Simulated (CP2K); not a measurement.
**C2H4BF2N (SMILES [H]/N=C\CB(F)F): GFN2-xTB**

What is the energy difference between two shapes of C2H4BF2N at GFN2-xTB? 

The results are computed with CP2K 2026.2.

2 further runs of the same task are left out: 2 set aside as unsound or not needed.

**1. The system as given**

The species is C2H4BF2N (10 atoms), meant as a singlet with charge 0. SMILES: `[H]/N=C\CB(F)F`. Geometry: relaxed at GFN2-xTB. This is one conformer, not always the lowest.

Bond lengths: N1–C2 1.248 Å, C2–C3 1.515 Å, C3–B4 1.580 Å, B4–F5 1.316 Å, B4–F6 1.316 Å, N1–H7 1.019 Å, C2–H8 1.086 Å, C3–H9 1.091 Å, C3–H10 1.091 Å. Some angles: N1–C2–C3 128.0°, C2–C3–B4 109.5°, C3–B4–F5 122.9°, C3–B4–F6 122.7°, F5–B4–F6 114.3°, N1–C2–H8 116.9°, C3–C2–H8 115.2°, C2–N1–H7 115.8°, C2–C3–H9 109.6°, C2–C3–H10 107.3°.

**2. Energy and gradient at GFN2-xTB**

File job.inp:

```
&GLOBAL
 PROJECT_NAME job
 RUN_TYPE ENERGY_FORCE
 PRINT_LEVEL MEDIUM
&END GLOBAL

&FORCE_EVAL
 METHOD QUICKSTEP
 &DFT
  CHARGE 0
  MULTIPLICITY 1
  &QS
   METHOD XTB
   EPS_DEFAULT 1.0E-10
   &XTB
    GFN_TYPE TBLITE
    &TBLITE
     METHOD GFN2
    &END TBLITE
    CHECK_ATOMIC_CHARGES F
   &END XTB
  &END QS
  &POISSON
   PERIODIC NONE
   POISSON_SOLVER ANALYTIC
  &END POISSON
  &SCF
   SCF_GUESS ATOMIC
   EPS_SCF 1.0E-06
   MAX_SCF 150
   ADDED_MOS 2
   &DIAGONALIZATION
    ALGORITHM STANDARD
   &END DIAGONALIZATION
   &MIXING
    METHOD DIRECT_P_MIXING
    ALPHA 0.4
   &END MIXING
   &SMEAR ON
    METHOD FERMI_DIRAC
    ELECTRONIC_TEMPERATURE [K] 300
   &END SMEAR
  &END SCF
  &PRINT
   &MOMENTS
    PERIODIC F
    REFERENCE COM
    MAX_MOMENT 1
   &END MOMENTS
   &MO ON
    ENERGIES T
    OCCUPATION_NUMBERS T
    NDIGITS 6
    &EACH
     QS_SCF 0
    &END EACH
    ADD_LAST NUMERIC
   &END MO
   &HIRSHFELD OFF
   &END HIRSHFELD
  &END PRINT
 &END DFT
 &SUBSYS
  &CELL
   ABC [angstrom] 11 12 11
   PERIODIC NONE
  &END CELL
  &COORD
   N      0.305170    -2.021930    -0.364720
   C     -0.267620    -1.069710     0.203960
   C      0.293600     0.301820     0.518750
   B     -0.371770     1.374850    -0.431040
   F      0.276560     1.957650    -1.416880
   F     -1.634510     1.729740    -0.327600
   H      1.268390    -1.853140    -0.652290
   H     -1.297350    -1.228310     0.509470
   H      1.378280     0.288590     0.400930
   H      0.049250     0.520430     1.559430
  &END COORD
  &TOPOLOGY
   &CENTER_COORDINATES
   &END CENTER_COORDINATES
  &END TOPOLOGY
 &END SUBSYS
 &PRINT
  &FORCES ON
  &END FORCES
 &END PRINT
&END FORCE_EVAL
```

On the command line:

```
$ OMP_NUM_THREADS=1 cp2k.psmp job.inp > job.out
```

Output:

```text
CP2K| version string:                                       CP2K version 2026.2
[...]
 GLOBAL| Method name                                                        CP2K
[...]
 GLOBAL| Run type                                                   ENERGY_FORCE
[...]
                             - Atoms:                                         10
[...]
                             - Spherical basis functions:                     28
[...]
 Number of electrons:                                                         34
[...]
  *** SCF run converged in    17 steps ***
[...]
  Fermi energy:                                                -0.29380010005604
[...]
 TB_DIPOLE| Moment [Debye]          0.94609922      -0.25146924       1.57079508
 TB_DIPOLE| Derivative [a.u.]       0.00000000       0.00000000       0.00000000
[...]
 ENERGY| Total FORCE_EVAL ( QS ) energy [hartree]            -20.002669905266639
 FORCES| Atomic forces [hartree/bohr]
 FORCES|   Atom     x               y               z               |f|
 FORCES|      1 -1.47370541E-04  1.82715078E-04  2.01226307E-04   3.09184254E-04
 FORCES|      2  8.58170831E-05 -1.70338474E-04 -1.10664873E-04   2.20514130E-04
 FORCES|      3  5.40406906E-05 -1.05730998E-04 -1.89858004E-05   1.20249327E-04
 FORCES|      4  1.94493568E-04  5.10794248E-05 -1.06867329E-04   2.27722378E-04
 FORCES|      5 -7.29399639E-05 -6.04163541E-05  1.45003094E-04   1.73194317E-04
 FORCES|      6 -1.40741935E-04  5.68867788E-05  7.04806098E-06   1.51967342E-04
 FORCES|      7 -2.14666927E-05  3.86779165E-05  3.80534374E-07   4.42373702E-05
 FORCES|      8  1.02491552E-04 -1.34506396E-05 -5.66894426E-05   1.17894575E-04
 FORCES|      9 -7.59565300E-05 -1.70941327E-06  7.21785413E-06   7.63178482E-05
 FORCES|     10  2.16327687E-05  2.22866804E-05 -6.76684056E-05   7.44559328E-05
 FORCES| Sum    -4.85315997E-17 -4.62073413E-17  6.24635977E-17
 FORCES| Total atomic force                                       9.16086000E-17
[...]
```

It took 1.1 s on 1 thread of AMD EPYC 7R43 (Zen 3), shared host; peak memory 0.18 GiB.

**3. The distorted shape at the same level**

File gas.inp:

```
&GLOBAL
   PROJECT gas
   RUN_TYPE ENERGY_FORCE
   PRINT_LEVEL MEDIUM
&END GLOBAL

&FORCE_EVAL
   METHOD QUICKSTEP
   &DFT
      &QS
         METHOD XTB
         EPS_DEFAULT 1.0E-10
         &XTB
            GFN_TYPE TBLITE
            &TBLITE
               METHOD GFN2
            &END TBLITE
            CHECK_ATOMIC_CHARGES F
         &END XTB
      &END QS
      &POISSON
         PERIODIC NONE
         POISSON_SOLVER ANALYTIC
      &END POISSON
      &SCF
         SCF_GUESS ATOMIC
         EPS_SCF 1.0E-06
         MAX_SCF 150
         ADDED_MOS 2
         &DIAGONALIZATION
            ALGORITHM STANDARD
         &END DIAGONALIZATION
         &MIXING
            METHOD DIRECT_P_MIXING
            ALPHA 0.4
         &END MIXING
         &SMEAR ON
            METHOD FERMI_DIRAC
            ELECTRONIC_TEMPERATURE [K] 300
         &END SMEAR
      &END SCF
      &PRINT
         &MOMENTS
            PERIODIC F
            REFERENCE COM
            MAX_MOMENT 1
         &END MOMENTS
         &MO ON
            ENERGIES T
            OCCUPATION_NUMBERS T
            NDIGITS 6
            &EACH
               QS_SCF 0
            &END EACH
            ADD_LAST NUMERIC
         &END MO
         &HIRSHFELD OFF
         &END HIRSHFELD
      &END PRINT
   &END DFT
   &SUBSYS
      &CELL
         ABC 11 12 11.1
         PERIODIC NONE
      &END CELL
      &COORD
         N      0.238503    -2.061885    -0.373180
         C     -0.253243    -1.106236     0.154118
         C      0.260813     0.354073     0.475367
         B     -0.395099     1.406553    -0.391556
         F      0.223391     1.971392    -1.482759
         F     -1.598644     1.713447    -0.288115
         H      1.304507    -1.838682    -0.618326
         H     -1.293964    -1.255662     0.508412
         H      1.371974     0.251874     0.371745
         H      0.110320     0.522997     1.627657
      &END COORD
      &TOPOLOGY
         &CENTER_COORDINATES
         &END CENTER_COORDINATES
      &END TOPOLOGY
   &END SUBSYS
   &PRINT
      &FORCES ON
      &END FORCES
   &END PRINT
&END FORCE_EVAL
```

On the command line:

```
$ OMP_NUM_THREADS=1 cp2k.psmp gas.inp > gas.out
```

Output:

```text
CP2K| version string:                                       CP2K version 2026.2
[...]
 GLOBAL| Method name                                                        CP2K
[...]
 GLOBAL| Run type                                                   ENERGY_FORCE
[...]
                             - Atoms:                                         10
[...]
                             - Spherical basis functions:                     28
[...]
 Number of electrons:                                                         34
[...]
  *** SCF run converged in    17 steps ***
[...]
  Fermi energy:                                                -0.28665404591572
[...]
 TB_DIPOLE| Moment [Debye]          0.78185852      -0.68006135       1.83953046
 TB_DIPOLE| Derivative [a.u.]       0.00000000       0.00000000       0.00000000
[...]
 ENERGY| Total FORCE_EVAL ( QS ) energy [hartree]            -19.976217006168806
 FORCES| Atomic forces [hartree/bohr]
 FORCES|   Atom     x               y               z               |f|
 FORCES|      1  9.59352205E-02 -3.33801876E-02 -3.83247669E-02   1.08566068E-01
 FORCES|      2 -6.45193682E-02  7.50532389E-02  4.95097530E-02   1.10665953E-01
 FORCES|      3  3.67940569E-02 -4.64283052E-02  4.73182839E-02   7.58182705E-02
 FORCES|      4  5.77680999E-02  5.21394352E-03 -4.26669284E-02   7.20055925E-02
 FORCES|      5 -9.20552033E-03 -1.01190038E-02  2.24134195E-02   2.62582790E-02
 FORCES|      6 -6.53972209E-02  2.07527310E-02  5.63011640E-03   6.88416339E-02
 FORCES|      7 -4.24080991E-02 -1.84286507E-02  1.60180447E-03   4.62669192E-02
 FORCES|      8  6.09769293E-03  5.10841423E-03 -4.02963502E-03   8.91715837E-03
 FORCES|      9 -1.32269395E-02  8.44102947E-03 -2.55685041E-03   1.58978109E-02
 FORCES|     10 -1.83792223E-03 -6.21320984E-03 -3.88951965E-02   3.94311837E-02
 FORCES| Sum     2.77338916E-16 -2.91433544E-16  1.04083409E-16
 FORCES| Total atomic force                                       4.15552332E-16
[...]
```

Run time: 1.1 s. Hardware: 1 thread of AMD EPYC 7R43 (Zen 3), shared host; peak memory 0.18 GiB.

**4. Outcome**

Level: GFN2-xTB.

```
                                                  quantity         value
                                 first shape: total energy  -20.00267 Eh
    first shape: dipole moment (from atomic charges alone)        1.85 D
                                  first shape: HOMO energy     -10.74 eV
                                  first shape: LUMO energy      -7.12 eV
                                first shape: HOMO–LUMO gap       3.62 eV
                     first shape: largest force on an atom    0.016 eV/Å
                             distorted shape: total energy  -19.97622 Eh
distorted shape: dipole moment (from atomic charges alone)        2.11 D
                              distorted shape: HOMO energy     -11.08 eV
                              distorted shape: LUMO energy      -6.92 eV
                            distorted shape: HOMO–LUMO gap       4.16 eV
                 distorted shape: largest force on an atom    5.691 eV/Å
                    energy change with the atoms displaced      0.720 eV
```

**Reading.** With the atoms displaced the energy rises by 0.72 eV (69.5 kJ/mol). The dipole (first shape) comes from point charges on the atoms alone, without atomic dipoles, so it is partial. The dipole (distorted shape) comes from point charges on the atoms alone, without atomic dipoles, so it is partial.
